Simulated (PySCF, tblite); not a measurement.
# C₆H₁₃BClP: geometry, infrared bands and NMR shifts

Wanted: the infrared bands and NMR shifts of C₆H₁₃BClP (`C#CC(C)(C)C[B@@H-]([PH3+])Cl`), by calculation.

Computed with tblite 0.8.0 and PySCF 2.14.0, with density-fitted response routines of our own, on a single molecule in the gas phase. Atoms count from 0, in the outputs and in this text.

### 1 Starting geometry

22 atoms, charge 0, multiplicity 1; geometry from: force field or distance geometry start.

Bonds of the start (Å): C0–C1 1.19, C1–C2 1.49, C2–C3 1.54, C2–C4 1.55, C2–C5 1.54, C5–B6 1.63, B6–P7 1.91, B6–Cl8 1.86, C0–H9 1.06, C3–H10 1.10, C3–H11 1.11, C3–H12 1.12, C4–H13 1.11, C4–H14 1.12, C4–H15 1.12, C5–H16 1.12, C5–H17 1.12, B6–H18 1.18, P7–H19 1.41, P7–H20 1.40, P7–H21 1.40.

### 2 Relaxing the molecule with GFN2-xTB

What the job is given:

```
{"job": {"kind": "relax", "xc": "GFN2-xTB", "basis": "xTB"}, "charge": 0, "multiplicity": 1}
C     -1.540800     2.029000    -1.082200
C     -1.327500     1.018600    -0.485200
C     -1.033700    -0.236500     0.270500
C     -1.228500    -1.429800    -0.685500
C     -2.062200    -0.343500     1.424900
C      0.386400    -0.190700     0.864600
B      1.609400    -0.089400    -0.214400
P      3.051500     0.924200     0.510000
Cl     2.240900    -1.791800    -0.635500
H     -1.752000     2.923800    -1.608600
H     -0.588100    -1.346000    -1.579800
H     -2.285800    -1.509800    -1.021400
H     -0.974200    -2.382300    -0.144700
H     -1.893500    -1.277400     1.993700
H     -3.105100    -0.345100     1.027700
H     -1.966100     0.521100     2.125800
H      0.460600     0.684000     1.559700
H      0.554600    -1.100400     1.492300
H      1.246400     0.441300    -1.207800
H      2.625900     2.246100     0.726000
H      4.119000     0.918900    -0.396300
H      3.452500     0.355400     1.729300
```

Launch:

```console
$ OMP_NUM_THREADS=1 python probes_run.py task.json out
```

One launch serves the whole session: the jobs run in the order shown.

**Question.** This job is followed by: GFN2-xTB harmonic vibrations, gas phase; GIAO PBE0/pcSseg-1 NMR shielding, non-relativistic, gas phase. What will the session give for the following? strongest single infrared mode (GFN2-xTB); zero-point energy (GFN2-xTB); 13C shifts against TMS (PBE0/pcSseg-1); 1H shifts against TMS (PBE0/pcSseg-1, means over atoms taken as alike); 11B shifts against BF3·OEt2 (PBE0/pcSseg-1); 31P shifts against H3PO4 (PBE0/pcSseg-1); 35Cl shifts against HCl (PBE0/pcSseg-1).

**Answer**, as computed:

| quantity | value |
| --- | --- |
| strongest single infrared mode (GFN2-xTB) | 2223 cm⁻¹, 382 km/mol |
| zero-point energy (GFN2-xTB) | 106.7 kcal/mol |
| 13C shifts against TMS (PBE0/pcSseg-1) | 98.9, 74.1, 39.4, 37.0, 33.2, 31.8 ppm |
| 1H shifts against TMS (PBE0/pcSseg-1, means over atoms taken as alike) | 3.94, 3.76, 1.46, 1.46, 1.36, 1.07, 0.60 ppm |
| 11B shifts against BF3·OEt2 (PBE0/pcSseg-1) | -19.9 ppm |
| 31P shifts against H3PO4 (PBE0/pcSseg-1) | -173.7 ppm |
| 35Cl shifts against HCl (PBE0/pcSseg-1) | 48 ppm |

What this shows: Relaxing lowered the energy by 0.580 eV in 129 steps; the close pair that moved most is B6–P7, from 1.906 to 1.945 Å. No mode is imaginary among the 60: a minimum at this level. The strongest single mode, at 2223 cm⁻¹, moves mainly H19. Unscaled tight-binding wavenumbers are off by several per cent, some by more. Its intensities can rank the bands wrongly. At PBE0/pcSseg-1: The widest tensor belongs to C1: span 317 ppm, with a paramagnetic part of -177 ppm.

Wall time with 22 atoms in the input: PBE0/pcSseg-1 NMR shielding in PySCF, 2.3 min, on one thread of Intel Xeon at 2.5 GHz. Time covers all that its run computed. The hosts were shared with other jobs, which can slow a run.
